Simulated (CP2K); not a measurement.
**ZrCl4 (zirconium tetrachloride) at PM6**

What is the energy change on altering one bond length of ZrCl4 (zirconium tetrachloride) at PM6? 

The calculation is run with CP2K 2026.2.

5 further runs of the same task are left out: 2 that didn't finish, 3 set aside as unsound or not needed.

## Step 1: The structure to begin with

ZrCl4 has 5 atoms, charge 0, and is taken as a singlet. As SMILES, `Cl[Zr](Cl)(Cl)Cl`. The shape is that of a PBE0-D4/def2-TZVP optimisation.

Bond lengths: Cl1–Zr2 2.316 Å, Zr2–Cl3 2.316 Å, Zr2–Cl4 2.316 Å, Zr2–Cl5 2.316 Å. Angles: Cl1–Zr2–Cl3 109.5°, Cl1–Zr2–Cl4 109.5°, Cl1–Zr2–Cl5 109.5°, Cl3–Zr2–Cl4 109.5°, Cl3–Zr2–Cl5 109.5°, Cl4–Zr2–Cl5 109.5°.

## Step 2: A single-point energy at PM6

Input file gas.inp:

```
&FORCE_EVAL
    METHOD QUICKSTEP
    &DFT
        CHARGE 0
        MULTIPLICITY 1
        &QS
            METHOD PM6
            EPS_DEFAULT 1.0E-10
            &SE
                &COULOMB
                    CUTOFF [angstrom] 50
                    RC_RANGE [angstrom] 0
                &END COULOMB
                &EXCHANGE
                    CUTOFF [angstrom] 50
                    RC_RANGE [angstrom] 0
                &END EXCHANGE
            &END SE
        &END QS
        ! no periodic images
        &POISSON
            PERIODIC NONE
            POISSON_SOLVER ANALYTIC
        &END POISSON
        ! self-consistent field
        &SCF
            SCF_GUESS ATOMIC
            EPS_SCF 1.0E-06
            MAX_SCF 150
            ADDED_MOS 2
            &DIAGONALIZATION
                ALGORITHM STANDARD
            &END DIAGONALIZATION
            &MIXING
                METHOD DIRECT_P_MIXING
                ALPHA 0.4
            &END MIXING
            &SMEAR ON
                METHOD FERMI_DIRAC
                ELECTRONIC_TEMPERATURE [K] 300
            &END SMEAR
        &END SCF
        ! extra output
        &PRINT
            &MOMENTS
                PERIODIC F
                REFERENCE COM
                MAX_MOMENT 1
            &END MOMENTS
            &MO ON
                ENERGIES T
                OCCUPATION_NUMBERS T
                NDIGITS 6
                &EACH
                    QS_SCF 0
                &END EACH
                ADD_LAST NUMERIC
            &END MO
            &HIRSHFELD OFF
            &END HIRSHFELD
        &END PRINT
    &END DFT
    &SUBSYS
        &CELL
            ABC [angstrom] 15.6 15.7 15.2
            PERIODIC NONE
        &END CELL
        &COORD
            Cl    -0.109970    -0.230800     2.301810
            Zr     0.000020     0.000000    -0.000020
            Cl     1.545400    -1.499220    -0.853260
            Cl    -2.081750    -0.430080    -0.919260
            Cl     0.646280     2.160110    -0.529270
        &END COORD
        &TOPOLOGY
            &CENTER_COORDINATES
            &END CENTER_COORDINATES
        &END TOPOLOGY
    &END SUBSYS
&END FORCE_EVAL

&GLOBAL
    PROJECT gas
    RUN_TYPE ENERGY
    PRINT_LEVEL MEDIUM
&END GLOBAL
```

Started as:

```sh
$ OMP_NUM_THREADS=1 cp2k.psmp -i gas.inp -o gas.out
```

The program printed:

```text
CP2K| version string:                                       CP2K version 2026.2
 CP2K| Input file name                                                   gas.inp

 GLOBAL| Basis set file name                                           BASIS_SET
 GLOBAL| Potential file name                                           POTENTIAL
 GLOBAL| Coordinate file name                                      __STD_INPUT__
 GLOBAL| Method name                                                        CP2K
 GLOBAL| Project name                                                        gas
 GLOBAL| Run type                                                         ENERGY
 GLOBAL| FFT library                                                       FFTW3
 GLOBAL| Diagonalization library                                       ScaLAPACK
 GLOBAL| Global print level                                               MEDIUM
 GLOBAL| Total number of message passing processes                             1
 GLOBAL| Number of threads for this process                                    1
 GLOBAL| CPU model name                                                  UNKNOWN

 CELL| Volume [angstrom^3]:                                          3722.784000
 CELL| Vector a [angstrom]:      15.600     0.000     0.000   |a| =    15.600000
 CELL| Vector b [angstrom]:       0.000    15.700     0.000   |b| =    15.700000
 CELL| Vector c [angstrom]:       0.000     0.000    15.200   |c| =    15.200000
 CELL| Angle (b,c), alpha [degree]:                                    90.000000
 CELL| Angle (a,c), beta  [degree]:                                    90.000000
 CELL| Angle (a,b), gamma [degree]:                                    90.000000
 CELL| Numerically orthorhombic:                                             YES
 CELL| Periodicity                                                          NONE

 GENERATE|  Preliminary Number of Bonds generated:                             0
 GENERATE|  Achieved consistency in connectivity generation.

                                   2008 - 2015

 SEMIEMPIRICAL|                             Coulomb Integral cutoff/taper values
 SEMIEMPIRICAL| Cutoff [a.u.]                                             94.486
 SEMIEMPIRICAL| Taper  [a.u.]                                             94.486
 SEMIEMPIRICAL| Range  [a.u.]                                              0.000

 SEMIEMPIRICAL|                            Exchange Integral cutoff/taper values
 SEMIEMPIRICAL| Cutoff [a.u.]                                             94.486
 SEMIEMPIRICAL| Taper  [a.u.]                                             94.486
 SEMIEMPIRICAL| Range  [a.u.]                                              0.000

 ATOMIC KIND INFORMATION

  1. Atomic kind: Cl                                    Number of atoms:       4

     Orbital Basis Set                                           Chlorine_STO-6G

       Number of orbital shell sets:                                           3
       Number of orbital shells:                                               3
       Number of primitive Cartesian functions:                               18
       Number of Cartesian basis functions:                                   10
       Number of spherical basis functions:                                    9
       Norm type:                                                              2

     AE Potential information for                                       Chlorine
       Gaussian exponent of the core charge distribution:               2.040608
       Electronic configuration (s p d ...):                       2   5   0   0

  2. Atomic kind: Zr                                    Number of atoms:       1

     Orbital Basis Set                                          Zirconium_STO-6G

       Number of orbital shell sets:                                           3
       Number of orbital shells:                                               3
       Number of primitive Cartesian functions:                               18
       Number of Cartesian basis functions:                                   10
       Number of spherical basis functions:                                    9
       Norm type:                                                              2

     AE Potential information for                                      Zirconium
       Gaussian exponent of the core charge distribution:               0.951249
       Electronic configuration (s p d ...):                       2   0   2   0

 MOLECULE KIND INFORMATION

 All atoms are their own molecule, skipping detailed information

 TOTAL NUMBERS AND MAXIMUM NUMBERS

  Total number of            - Atomic kinds:                                   2
                             - Atoms:                                          5
                             - Shell sets:                                    15
                             - Shells:                                        15
                             - Primitive Cartesian functions:                 90
                             - Cartesian basis functions:                     50
                             - Spherical basis functions:                     45

  Maximum angular momentum of the orbital basis functions:                     2

 MODULE QUICKSTEP: ATOMIC COORDINATES IN ANGSTROM

   Atom Kind Element         X             Y             Z       Z(eff)     Mass
      1    1 Cl   17      7.958205      7.288755      9.210535   7.0000  35.4530
      2    2 Zr   40      8.068195      7.519555      6.908705   4.0000  91.2240
      3    1 Cl   17      9.613575      6.020335      6.055465   7.0000  35.4530
      4    1 Cl   17      5.986425      7.089475      5.989465   7.0000  35.4530
      5    1 Cl   17      8.714455      9.679665      6.379455   7.0000  35.4530

 SCF PARAMETERS         Density guess:                                    ATOMIC
                        --------------------------------------------------------
                        max_scf:                                             150
                        max_scf_history:                                       0
                        max_diis:                                              4
                        --------------------------------------------------------
                        eps_scf:                                        1.00E-06
                        eps_scf_history:                                0.00E+00
                        eps_diis:                                       1.00E-01
                        eps_eigval:                                     1.00E-05
                        --------------------------------------------------------
                        level_shift [a.u.]:                             0.000000
                        added MOs                                         2    0
                        --------------------------------------------------------
                        Mixing method:                           DIRECT_P_MIXING
                        --------------------------------------------------------
                        Smear method:                                FERMI_DIRAC
                        Electronic temperature [K]:                        300.0
                        Electronic temperature [a.u.]:                  9.50E-04
                        Accuracy threshold:                             1.00E-10
                        --------------------------------------------------------
                        No outer SCF

 PW_GRID| Information for grid number                                          1
 PW_GRID| Cutoff [a.u.]                                                      1.0
 PW_GRID| spherical cutoff:                                                   NO
 PW_GRID|   Bounds   1             -7       7                Points:          15
 PW_GRID|   Bounds   2             -7       7                Points:          15
 PW_GRID|   Bounds   3             -7       7                Points:          15
 PW_GRID| Volume element (a.u.^3)   7.444         Volume (a.u.^3)     25122.5920
 PW_GRID| Grid span                                                    FULLSPACE

 POISSON| Solver                                                        ANALYTIC
 POISSON| Periodicity                                                       NONE

 Extrapolation method: initial_guess

 Number of electrons:                                                         32
 Number of occupied orbitals:                                                 16
 Number of molecular orbitals:                                                18

 Number of orbital functions:                                                 45
 Number of independent orbital functions:                                     45

 SCF WAVEFUNCTION OPTIMIZATION

  Step     Update method      Time    Convergence         Total energy    Change
  ------------------------------------------------------------------------------
     1 P_Mix/Diag. 0.40E+00    0.0     1.90512099       -37.0754284326 -3.71E+01
     2 P_Mix/Diag. 0.40E+00    0.0     1.10302711       -38.0172813691 -9.42E-01
     3 P_Mix/Diag. 0.40E+00    0.0     0.63202562       -38.6697319151 -6.52E-01
     4 P_Mix/Diag. 0.40E+00    0.0     0.35432657       -39.1002505656 -4.31E-01
     5 P_Mix/Diag. 0.40E+00    0.0     0.19080813       -39.3765423051 -2.76E-01
     6 P_Mix/Diag. 0.40E+00    0.0     0.09506789       -39.5510206660 -1.74E-01
     7 DIIS/Diag.  0.70E-02    0.0     0.12038368       -39.6602085773 -1.09E-01
     8 P_Mix/Diag. 0.40E+00    0.0     0.00498168       -39.8415288692 -1.81E-01
     9 DIIS/Diag.  0.22E-03    0.0     0.00620596       -39.8415331938 -4.32E-06
    10 DIIS/Diag.  0.24E-03    0.0     0.00107654       -39.8415469135 -1.37E-05
    11 DIIS/Diag.  0.10E-03    0.0     0.00174792       -39.8415474360 -5.23E-07
    12 DIIS/Diag.  0.92E-04    0.0     0.00220975       -39.8415473873  4.87E-08
    13 DIIS/Diag.  0.14E-03    0.0     0.00131864       -39.8415472113  1.76E-07
    14 DIIS/Diag.  0.80E-06    0.0     0.00000125       -39.8415475672 -3.56E-07
    15 DIIS/Diag.  0.19E-06    0.0     0.00000078       -39.8415475672 -6.66E-12

  *** SCF run converged in    15 steps ***

  Core-core repulsion energy [eV]:                           1606.52915932062524
  Core Hamiltonian energy [eV]:                             -1721.68314046615751
  Two-electron integral energy [eV]:                        -1937.97932628834906
  Electronic energy [eV]:                                   -2690.67280361033181
  Electronic entropic energy:                                  -0.00000000000000
  Fermi energy:                                                -0.10801209462327

  Total energy [eV]:                                        -1084.14364428970680

  Atomic reference energy [eV]:                              1075.53994979671916
  Heat of formation [kcal/mol]:                              -198.40592410624984

 MO| EIGENVALUES AND OCCUPATION NUMBERS
 MO|
 MO|  Index      Eigenvalue [a.u.]        Eigenvalue [eV]             Occupation
 MO|      1              -0.953485             -25.945652               2.000000
 MO|      2              -0.953485             -25.945634               2.000000
 MO|      3              -0.953484             -25.945613               2.000000
 MO|      4              -0.941489             -25.619215               2.000000
 MO|      5              -0.508470             -13.836179               2.000000
 MO|      6              -0.508470             -13.836167               2.000000
 MO|      7              -0.508469             -13.836151               2.000000
 MO|      8              -0.472359             -12.853539               2.000000
 MO|      9              -0.472359             -12.853533               2.000000
 MO|     10              -0.458858             -12.486160               2.000000
 MO|     11              -0.458855             -12.486076               2.000000
 MO|     12              -0.458852             -12.486010               2.000000
 MO|     13              -0.455166             -12.385709               2.000000
 MO|     14              -0.404950             -11.019262               2.000000
 MO|     15              -0.404950             -11.019250               2.000000
 MO|     16              -0.404950             -11.019249               2.000000
 MO|     17              -0.075745              -2.061115               0.000000
 MO|     18               0.024161               0.657446               0.000000
 MO| Sum:                                                              32.000000
 MO| E(Fermi):           -0.108012 a.u.         -2.939159 eV
 MO| Band gap:            0.329205 a.u.          8.958134 eV

 POPULATION ANALYSIS

  # Atom   Element   Kind        Atomic population                    Net charge
       1      Cl        1                 7.159688                     -0.159688
       3      Cl        1                 7.159705                     -0.159705
       4      Cl        1                 7.159678                     -0.159678
       5      Cl        1                 7.159697                     -0.159697
       2      Zr        2                 3.361232                      0.638768
 # Total charge                          32.000000                      0.000000

 SE_DIPOLE| Dipole type                                             non-periodic
 SE_DIPOLE| Moment [a.u.]          -0.00002500       0.00000328       0.00005684
 SE_DIPOLE| Moment [Debye]         -0.00006353       0.00000834       0.00014447
 SE_DIPOLE| Derivative [a.u.]       0.00000000       0.00000000       0.00000000

 ENERGY| Total FORCE_EVAL ( QS ) energy [hartree]            -39.841547567177251

 MEMORY| Estimated peak process memory [MiB]                                 140

 -------------------------------------------------------------------------------
 ----                             MULTIGRID INFO                            ----
 -------------------------------------------------------------------------------
 total grid count     :          1332              cutoff [a.u.]            1.00

 -------------------------------------------------------------------------------
 -                                                                             -
 -                                T I M I N G                                  -
 -                                                                             -
 -------------------------------------------------------------------------------
 SUBROUTINE                       CALLS  ASD         SELF TIME        TOTAL TIME
                                MAXIMUM       AVERAGE  MAXIMUM  AVERAGE  MAXIMUM
 CP2K                                 1  1.0    0.002    0.002    0.033    0.033
 qs_energies                          1  2.0    0.000    0.000    0.027    0.027
 scf_env_do_scf                       1  3.0    0.000    0.000    0.025    0.025
 scf_env_do_scf_inner_loop           15  4.0    0.001    0.001    0.025    0.025
 qs_scf_new_mos                      15  5.0    0.000    0.000    0.016    0.016
 qs_ks_update_qs_env                 15  5.0    0.000    0.000    0.008    0.008
 rebuild_ks_matrix                   15  6.0    0.000    0.000    0.008    0.008
 build_se_fock_matrix                15  7.0    0.000    0.000    0.008    0.008
 calculate_dm_sparse                 15  6.0    0.000    0.000    0.007    0.007
 cp_dbcsr_plus_fm_fm_t               15  7.0    0.000    0.000    0.007    0.007
 dbcsr_multiply_generic              15  8.0    0.000    0.000    0.005    0.005
 build_fock_matrix_coulomb           15  8.0    0.002    0.002    0.004    0.004
 eigensolver_simple                  15  6.0    0.000    0.000    0.004    0.004
 cp_fm_syevd                         15  7.0    0.004    0.004    0.004    0.004
 build_fock_matrix_exchange          15  8.0    0.003    0.003    0.003    0.003
 -------------------------------------------------------------------------------

 -------------------------------------------------------------------------------
```

Wall time 0.23 s (1 thread of Arm Neoverse V2, shared host).

[end of part 1 of 2]
